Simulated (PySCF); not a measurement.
# C₃H₁₀OSi: NMR shifts at several levels of theory, part 2 of 2

PySCF 2.14.0. Atoms count from 0. The steps go on from the part before.

## Step 8: Nuclear shieldings: PBE0/cc-pVTZ

Job settings and geometry (Å):

```
{"job": {"kind": "nmr", "xc": "PBE0", "basis": "cc-pVTZ", "pop": true}, "charge": 0, "multiplicity": 1}
C     -0.672133     1.327996     0.462214
C     -0.321688    -0.148566     0.541830
C     -1.549524    -1.035141     0.597400
O      0.440219    -0.543630    -0.584896
Si     2.051962    -0.218361    -0.827916
H     -1.274431     1.636677     1.329928
H     -1.249321     1.530115    -0.453481
H      0.233332     1.954201     0.439946
H      0.277797    -0.319363     1.459981
H     -1.253580    -2.093411     0.629334
H     -2.158074    -0.812231     1.486469
H     -2.167561    -0.879688    -0.300458
H      2.817071    -0.440308     0.441690
H      2.524282    -1.152799    -1.885528
H      2.292053     1.189202    -1.276595
```

Method: GIAO PBE0/cc-pVTZ NMR shielding, non-relativistic, gas phase.

Standard output:

```text
coarse grid: 12168 points
cycle   1  E = -484.7147976937  dE =  2.293e-01  |g| = 7.133e-01  |ddm| = 7.104e+00
cycle   2  E = -484.5447577188  dE =  1.700e-01  |g| = 1.184e+00  |ddm| = 2.319e+00
cycle   3  E = -484.8088574272  dE = -2.641e-01  |g| = 1.228e-01  |ddm| = 1.482e+00
cycle   4  E = -484.8116056591  dE = -2.748e-03  |g| = 4.176e-02  |ddm| = 2.188e-01
cycle   5  E = -484.8119978856  dE = -3.922e-04  |g| = 5.102e-03  |ddm| = 7.051e-02
cycle   6  E = -484.8120030654  dE = -5.180e-06  |g| = 1.534e-03  |ddm| = 9.011e-03
final grid: 110480 points
cycle   7  E = -484.8078705599  dE = -6.207e-05  |g| = 1.133e-02  |ddm| = 1.146e-01
cycle   8  E = -484.8078458841  dE =  2.468e-05  |g| = 1.618e-02  |ddm| = 3.535e-02
cycle   9  E = -484.8078954042  dE = -4.952e-05  |g| = 1.622e-03  |ddm| = 1.964e-02
cycle  10  E = -484.8078959221  dE = -5.179e-07  |g| = 2.807e-04  |ddm| = 2.496e-03
cycle  11  E = -484.8078959394  dE = -1.724e-08  |g| = 6.809e-05  |ddm| = 4.685e-04
cycle  12  E = -484.8078959403  dE = -9.626e-10  |g| = 2.342e-05  |ddm| = 1.273e-04
converged SCF energy = -484.8078959403

GIAO shielding tensors (ppm)
atom      isotropic    diamagn.    paramagn.     s11        s22        s33       span
  0 C      162.524     245.237     -82.713    147.850    154.100    185.623     37.773
  1 C      116.468     238.849    -122.381     90.409    100.906    158.088     67.679
  2 C      160.793     242.800     -82.007    142.763    152.725    186.889     44.127
  3 O      281.070     385.131    -104.061    255.055    289.151    299.004     43.949
  4 Si     390.210     885.459    -495.249    336.802    352.342    481.486    144.684
  5 H       30.278      30.274       0.005     26.375     28.137     36.323      9.949
  6 H       30.383      30.700      -0.317     27.827     28.570     34.751      6.924
  7 H       29.873      31.410      -1.537     25.785     28.754     35.079      9.293
  8 H       27.401      31.370      -3.969     24.993     26.780     30.431      5.439
  9 H       29.966      29.446       0.519     26.252     27.980     35.665      9.413
 10 H       30.353      29.423       0.930     26.454     28.148     36.456     10.002
 11 H       30.258      29.687       0.571     27.532     28.692     34.549      7.018
 12 H       26.375      29.744      -3.368     23.601     24.390     31.134      7.533
 13 H       26.425      28.904      -2.479     23.229     24.600     31.447      8.218
 14 H       26.244      29.881      -3.638     22.782     24.800     31.149      8.368
```

Wall time 75 s (1 thread of Arm Neoverse N1, shared host); peak memory 1.1 GiB.

In short: δ C1 70.8, C0 25.6, O3 53.8, Si4 -30.2, H12 4.94, H8 3.89 ppm (means over like atoms).

## Step 9: NMR shieldings: PBE0/aug-cc-pVDZ

Settings changed since step 8:

```diff
@@ -1,2 +1,2 @@
-{"job": {"kind": "nmr", "xc": "PBE0", "basis": "cc-pVTZ", "pop": true}, "charge": 0, "multiplicity": 1}
+{"job": {"kind": "nmr", "xc": "PBE0", "basis": "aug-cc-pVDZ", "pop": true}, "charge": 0, "multiplicity": 1}
 C     -0.672133     1.327996     0.462214
```

Method: GIAO PBE0/aug-cc-pVDZ NMR shielding, non-relativistic, gas phase.

Standard output:

```text
coarse grid: 12168 points
cycle   1  E = -484.6379321237  dE =  2.740e-01  |g| = 6.701e-01  |ddm| = 8.964e+00
cycle   2  E = -484.4701671903  dE =  1.678e-01  |g| = 1.134e+00  |ddm| = 2.675e+00
cycle   3  E = -484.7274153549  dE = -2.572e-01  |g| = 1.157e-01  |ddm| = 1.667e+00
cycle   4  E = -484.7301005907  dE = -2.685e-03  |g| = 3.602e-02  |ddm| = 2.818e-01
cycle   5  E = -484.7304176553  dE = -3.171e-04  |g| = 4.224e-03  |ddm| = 9.185e-02
cycle   6  E = -484.7304217509  dE = -4.096e-06  |g| = 1.410e-03  |ddm| = 1.163e-02
final grid: 110480 points
cycle   7  E = -484.7405486780  dE = -1.932e-05  |g| = 1.007e-02  |ddm| = 1.885e-01
cycle   8  E = -484.7405299869  dE =  1.869e-05  |g| = 1.396e-02  |ddm| = 4.589e-02
cycle   9  E = -484.7405711995  dE = -4.121e-05  |g| = 1.443e-03  |ddm| = 2.260e-02
cycle  10  E = -484.7405716501  dE = -4.506e-07  |g| = 1.787e-04  |ddm| = 2.588e-03
cycle  11  E = -484.7405716569  dE = -6.811e-09  |g| = 5.599e-05  |ddm| = 4.492e-04
cycle  12  E = -484.7405716577  dE = -7.253e-10  |g| = 1.754e-05  |ddm| = 1.715e-04
converged SCF energy = -484.7405716577

GIAO shielding tensors (ppm)
atom      isotropic    diamagn.    paramagn.     s11        s22        s33       span
  0 C      171.434     211.595     -40.161    157.077    164.035    193.189     36.112
  1 C      125.661     200.240     -74.579    101.165    110.389    165.430     64.265
  2 C      169.405     215.983     -46.578    151.989    162.045    194.181     42.192
  3 O      289.203     370.654     -81.451    263.890    293.856    309.863     45.973
  4 Si     446.334     887.772    -441.438    393.820    411.377    533.806    139.986
  5 H       30.298      27.226       3.072     26.433     28.159     36.301      9.868
  6 H       30.440      25.438       5.002     27.867     28.663     34.790      6.923
  7 H       29.913      29.664       0.249     25.743     28.928     35.068      9.325
  8 H       27.459      29.746      -2.287     24.848     26.897     30.633      5.784
  9 H       30.009      28.139       1.870     26.304     28.096     35.627      9.323
 10 H       30.356      27.330       3.026     26.461     28.185     36.420      9.959
 11 H       30.304      27.628       2.676     27.600     28.754     34.557      6.956
 12 H       26.410      27.602      -1.191     23.435     24.546     31.250      7.816
 13 H       26.375      27.015      -0.640     22.959     24.603     31.562      8.602
 14 H       26.208      27.795      -1.588     22.528     24.826     31.268      8.740
```

Run time: 45 s. Hardware: 1 thread of Arm Neoverse N1, shared host; peak memory 0.95 GiB.

In short: δ C1 69.5, C0 24.7, O3 46.7, Si4 -29.6, H12 5.06, H8 3.94 ppm (means over like atoms).

## Step 10: Nuclear shieldings: PBE0/IGLO-III

Settings changed since step 9:

```diff
@@ -1,2 +1,2 @@
-{"job": {"kind": "nmr", "xc": "PBE0", "basis": "aug-cc-pVDZ", "pop": true}, "charge": 0, "multiplicity": 1}
+{"job": {"kind": "nmr", "xc": "PBE0", "basis": "IGLO-III", "pop": true}, "charge": 0, "multiplicity": 1}
 C     -0.672133     1.327996     0.462214
```

Method: GIAO PBE0/IGLO-III NMR shielding, non-relativistic, gas phase.

Standard output:

```text
coarse grid: 12168 points
cycle   1  E = -484.7152480955  dE =  2.132e-01  |g| = 7.239e-01  |ddm| = 2.426e+00
cycle   2  E = -484.5384480191  dE =  1.768e-01  |g| = 1.204e+00  |ddm| = 1.339e+00
cycle   3  E = -484.8095848884  dE = -2.711e-01  |g| = 1.306e-01  |ddm| = 1.034e+00
cycle   4  E = -484.8125701952  dE = -2.985e-03  |g| = 4.536e-02  |ddm| = 7.978e-02
cycle   5  E = -484.8130291620  dE = -4.590e-04  |g| = 5.907e-03  |ddm| = 2.583e-02
cycle   6  E = -484.8130353269  dE = -6.165e-06  |g| = 1.490e-03  |ddm| = 4.193e-03
final grid: 110480 points
cycle   7  E = -484.8179370277  dE = -7.901e-05  |g| = 1.046e-02  |ddm| = 5.843e-02
cycle   8  E = -484.8179179100  dE =  1.912e-05  |g| = 1.446e-02  |ddm| = 1.187e-02
cycle   9  E = -484.8179582435  dE = -4.033e-05  |g| = 1.600e-03  |ddm| = 6.703e-03
cycle  10  E = -484.8179587018  dE = -4.583e-07  |g| = 4.059e-04  |ddm| = 1.170e-03
cycle  11  E = -484.8179587370  dE = -3.515e-08  |g| = 7.610e-05  |ddm| = 2.723e-04
cycle  12  E = -484.8179587381  dE = -1.123e-09  |g| = 2.521e-05  |ddm| = 5.398e-05
cycle  13  E = -484.8179587382  dE = -1.335e-10  |g| = 2.738e-06  |ddm| = 1.337e-05
converged SCF energy = -484.8179587382

GIAO shielding tensors (ppm)
atom      isotropic    diamagn.    paramagn.     s11        s22        s33       span
  0 C      158.347     249.875     -91.528    143.071    149.603    182.367     39.296
  1 C      110.979     249.945    -138.966     84.433     94.958    153.547     69.114
  2 C      156.619     246.379     -89.761    137.974    148.244    183.638     45.664
  3 O      274.615     387.941    -113.326    251.386    281.283    291.175     39.789
  4 Si     385.098     890.239    -505.141    333.359    349.441    472.495    139.137
  5 H       30.357      29.864       0.493     26.449     28.255     36.366      9.917
  6 H       30.445      30.994      -0.549     27.827     28.668     34.839      7.013
  7 H       29.937      30.998      -1.061     25.818     28.855     35.138      9.320
  8 H       27.435      31.758      -4.323     24.971     26.844     30.490      5.519
  9 H       30.053      28.793       1.260     26.297     28.124     35.738      9.441
 10 H       30.434      28.410       2.024     26.525     28.268     36.510      9.984
 11 H       30.347      29.790       0.557     27.555     28.833     34.652      7.096
 12 H       26.337      29.574      -3.237     23.616     24.383     31.011      7.395
 13 H       26.383      29.265      -2.882     23.239     24.585     31.324      8.085
 14 H       26.204      29.695      -3.491     22.794     24.767     31.051      8.257
```

It took 71 s on 1 thread of Arm Neoverse N1, shared host; peak memory 1.1 GiB.

This run: δ C1 72.8, C0 26.3, O3 52.6, Si4 -39.8, H12 5.07, H8 3.94 ppm (means over like atoms).

## Step 11: Nuclear shieldings: PBE0/pcSseg-0

Settings changed since step 10:

```diff
@@ -1,2 +1,2 @@
-{"job": {"kind": "nmr", "xc": "PBE0", "basis": "IGLO-III", "pop": true}, "charge": 0, "multiplicity": 1}
+{"job": {"kind": "nmr", "xc": "PBE0", "basis": "pcSseg-0", "pop": true}, "charge": 0, "multiplicity": 1}
 C     -0.672133     1.327996     0.462214
```

With the program's defaults for keys left out, this is: GIAO PBE0/pcSseg-0 NMR shielding, non-relativistic, gas phase.

Standard output:

```text
coarse grid: 12168 points
cycle   1  E = -483.8318211833  dE =  2.252e-01  |g| = 6.423e-01  |ddm| = 3.445e+00
cycle   2  E = -483.6938417880  dE =  1.380e-01  |g| = 1.060e+00  |ddm| = 2.091e+00
cycle   3  E = -483.9126653617  dE = -2.188e-01  |g| = 8.904e-02  |ddm| = 1.491e+00
cycle   4  E = -483.9142702107  dE = -1.605e-03  |g| = 3.250e-02  |ddm| = 1.332e-01
cycle   5  E = -483.9145229233  dE = -2.527e-04  |g| = 3.772e-03  |ddm| = 3.254e-02
cycle   6  E = -483.9145270983  dE = -4.175e-06  |g| = 5.451e-04  |ddm| = 6.477e-03
final grid: 110480 points
cycle   7  E = -483.9165582207  dE = -1.671e-05  |g| = 5.664e-03  |ddm| = 2.383e-02
cycle   8  E = -483.9165540510  dE =  4.170e-06  |g| = 7.390e-03  |ddm| = 1.249e-02
cycle   9  E = -483.9165652460  dE = -1.120e-05  |g| = 8.218e-04  |ddm| = 7.348e-03
cycle  10  E = -483.9165653840  dE = -1.380e-07  |g| = 7.035e-05  |ddm| = 1.057e-03
cycle  11  E = -483.9165653853  dE = -1.281e-09  |g| = 2.134e-05  |ddm| = 1.439e-04
cycle  12  E = -483.9165653854  dE = -1.238e-10  |g| = 4.775e-06  |ddm| = 3.653e-05
converged SCF energy = -483.9165653854

GIAO shielding tensors (ppm)
atom      isotropic    diamagn.    paramagn.     s11        s22        s33       span
  0 C      167.102     248.250     -81.148    151.068    159.481    190.756     39.688
  1 C      120.872     239.789    -118.917     92.361    101.181    169.075     76.713
  2 C      163.522     246.115     -82.593    143.139    156.219    191.207     48.068
  3 O      322.146     401.073     -78.926    237.266    353.223    375.950    138.685
  4 Si     407.568     878.066    -470.498    336.837    360.299    525.569    188.732
  5 H       31.837      30.573       1.263     27.782     29.564     38.164     10.382
  6 H       31.578      29.699       1.879     28.869     29.332     36.532      7.662
  7 H       31.343      30.026       1.317     26.666     30.739     36.623      9.957
  8 H       29.425      30.997      -1.573     26.547     28.818     32.909      6.363
  9 H       31.075      28.985       2.090     26.991     29.065     37.167     10.176
 10 H       31.787      29.880       1.907     27.570     29.565     38.226     10.656
 11 H       31.203      29.039       2.164     28.320     29.205     36.082      7.762
 12 H       27.738      29.119      -1.381     24.121     25.978     33.113      8.992
 13 H       27.595      29.096      -1.501     23.543     25.773     33.468      9.925
 14 H       27.457      28.970      -1.512     23.078     26.273     33.021      9.943
```

It took 9.9 s on 1 thread of Arm Neoverse N1, shared host; peak memory 0.52 GiB.

Key values: δ C1 72.6, C0 28.2, O3 15.7, Si4 -59.0, H12 5.24, H8 3.41 ppm (means over like atoms).

## Step 12: NMR shieldings: PBE0/pcSseg-2

Settings changed since step 11:

```diff
@@ -1,2 +1,2 @@
-{"job": {"kind": "nmr", "xc": "PBE0", "basis": "pcSseg-0", "pop": true}, "charge": 0, "multiplicity": 1}
+{"job": {"kind": "nmr", "xc": "PBE0", "basis": "pcSseg-2", "pop": true}, "charge": 0, "multiplicity": 1}
 C     -0.672133     1.327996     0.462214
```

With the program's defaults for keys left out, this is: GIAO PBE0/pcSseg-2 NMR shielding, non-relativistic, gas phase.

Standard output:

```text
coarse grid: 12168 points
cycle   1  E = -484.7189876625  dE =  2.206e-01  |g| = 7.170e-01  |ddm| = 2.460e+00
cycle   2  E = -484.5454780783  dE =  1.735e-01  |g| = 1.186e+00  |ddm| = 1.410e+00
cycle   3  E = -484.8138616373  dE = -2.684e-01  |g| = 1.275e-01  |ddm| = 1.066e+00
cycle   4  E = -484.8168201296  dE = -2.958e-03  |g| = 4.098e-02  |ddm| = 9.195e-02
cycle   5  E = -484.8172076314  dE = -3.875e-04  |g| = 5.668e-03  |ddm| = 3.021e-02
cycle   6  E = -484.8172135383  dE = -5.907e-06  |g| = 1.481e-03  |ddm| = 5.340e-03
final grid: 110480 points
cycle   7  E = -484.8203370592  dE = -8.124e-05  |g| = 1.016e-02  |ddm| = 4.432e-02
cycle   8  E = -484.8203184135  dE =  1.865e-05  |g| = 1.420e-02  |ddm| = 1.311e-02
cycle   9  E = -484.8203581997  dE = -3.979e-05  |g| = 1.455e-03  |ddm| = 7.683e-03
cycle  10  E = -484.8203586073  dE = -4.076e-07  |g| = 3.353e-04  |ddm| = 1.241e-03
cycle  11  E = -484.8203586301  dE = -2.276e-08  |g| = 7.257e-05  |ddm| = 2.652e-04
cycle  12  E = -484.8203586311  dE = -1.015e-09  |g| = 2.162e-05  |ddm| = 6.214e-05
cycle  13  E = -484.8203586312  dE = -1.037e-10  |g| = 2.528e-06  |ddm| = 1.475e-05
converged SCF energy = -484.8203586312

GIAO shielding tensors (ppm)
atom      isotropic    diamagn.    paramagn.     s11        s22        s33       span
  0 C      158.379     242.677     -84.298    143.119    149.669    182.349     39.230
  1 C      110.506     240.140    -129.634     83.840     94.241    153.436     69.596
  2 C      156.432     240.263     -83.831    137.719    148.063    183.515     45.796
  3 O      275.069     393.312    -118.244    250.063    283.092    292.051     41.989
  4 Si     378.833     877.791    -498.958    326.163    342.335    468.002    141.839
  5 H       30.223      29.685       0.539     26.290     28.069     36.311     10.022
  6 H       30.315      30.614      -0.299     27.689     28.470     34.785      7.097
  7 H       29.820      30.774      -0.954     25.677     28.706     35.078      9.401
  8 H       27.358      31.799      -4.441     24.962     26.719     30.392      5.430
  9 H       29.883      29.059       0.823     26.080     27.926     35.643      9.563
 10 H       30.303      28.978       1.325     26.375     28.074     36.460     10.085
 11 H       30.162      29.771       0.391     27.369     28.604     34.512      7.144
 12 H       26.349      29.278      -2.929     23.655     24.362     31.029      7.374
 13 H       26.353      28.748      -2.395     23.246     24.485     31.329      8.084
 14 H       26.215      29.251      -3.037     22.811     24.751     31.082      8.272
```

It took 1.7 min on 1 thread of Arm Neoverse N1, shared host; peak memory 1.3 GiB.

Key values: δ C1 73.6, C0 26.7, O3 53.1, Si4 -37.5, H12 4.94, H8 3.89 ppm (means over like atoms).

## Step 13: Comparing the runs: NMR shifts

Shifts (ppm), means over like atoms, with basis size and wall time:

| run | C1 | C0 | H12 | H8 | H5 | O3 | Si4 | functions | time |
| --- | --- | --- | --- | --- | --- | --- | --- | --- | --- |
| PBE0/6-31G* | 65.7 | 25.0 | 5.15 | 3.99 | 1.12 | 31.7 | -7.0 | 94 | 16 s |
| PBE0/6-311+G(2d,p) | 69.9 | 25.1 | 5.15 | 3.93 | 1.10 | 48.6 | -36.4 | 203 | 43 s |
| PBE0/def2-SVP | 66.1 | 24.6 | 4.84 | 3.66 | 1.04 | 46.4 | -41.3 | 124 | 20 s |
| PBE0/def2-TZVP | 71.8 | 25.8 | 5.16 | 3.91 | 1.09 | 56.8 | -38.2 | 221 | 51 s |
| PBE0/cc-pVDZ | 69.5 | 26.0 | 4.83 | 3.80 | 1.10 | 47.6 | -31.1 | 124 | 21 s |
| PBE0/cc-pVTZ | 70.8 | 25.6 | 4.94 | 3.89 | 1.11 | 53.8 | -30.2 | 294 | 75 s |
| PBE0/aug-cc-pVDZ | 69.5 | 24.7 | 5.06 | 3.94 | 1.18 | 46.7 | -29.6 | 209 | 45 s |
| PBE0/IGLO-III | 72.8 | 26.3 | 5.07 | 3.94 | 1.11 | 52.6 | -39.8 | 284 | 71 s |
| PBE0/pcSseg-0 | 72.6 | 28.2 | 5.24 | 3.41 | 1.36 | 15.7 | -59.0 | 69 | 9.9 s |
| PBE0/pcSseg-2 | 73.6 | 26.7 | 4.94 | 3.89 | 1.13 | 53.1 | -37.5 | 327 | 1.7 min |

## Step 14: Outcome

The summary covers parts 1 to 2.

```
                                                             quantity                 value
                                                          point group                    C1
                                 rotational constants (main isotopes)  7.37, 2.27, 1.88 GHz
13C shifts against TMS (PBE0/6-31G*, means over atoms taken as alike)        65.7, 25.0 ppm
 1H shifts against TMS (PBE0/6-31G*, means over atoms taken as alike)  5.15, 3.99, 1.12 ppm
                                 17O shifts against H2O (PBE0/6-31G*)              31.7 ppm
                                29Si shifts against TMS (PBE0/6-31G*)              -7.0 ppm
                                            range of the shift of Si4     -59.0 to -7.0 ppm
```

What this shows: Single values in the summary come from the first run of each kind that ended normally (PBE0/6-31G*), which need not be the best level. Over 8 steps the energy fell by 0.328 eV; of the close pairs, O3–Si4 changed most, 1.578 to 1.662 Å. No frequency check was run at this level, so the end point may be a saddle. At PBE0/6-31G*: Shielding is most anisotropic at Si4 (span 127 ppm, paramagnetic term -456 ppm). Across the 10 runs the shift of Si4 moves most, between -59.0 (PBE0/pcSseg-0) and -7.0 ppm (PBE0/6-31G*).
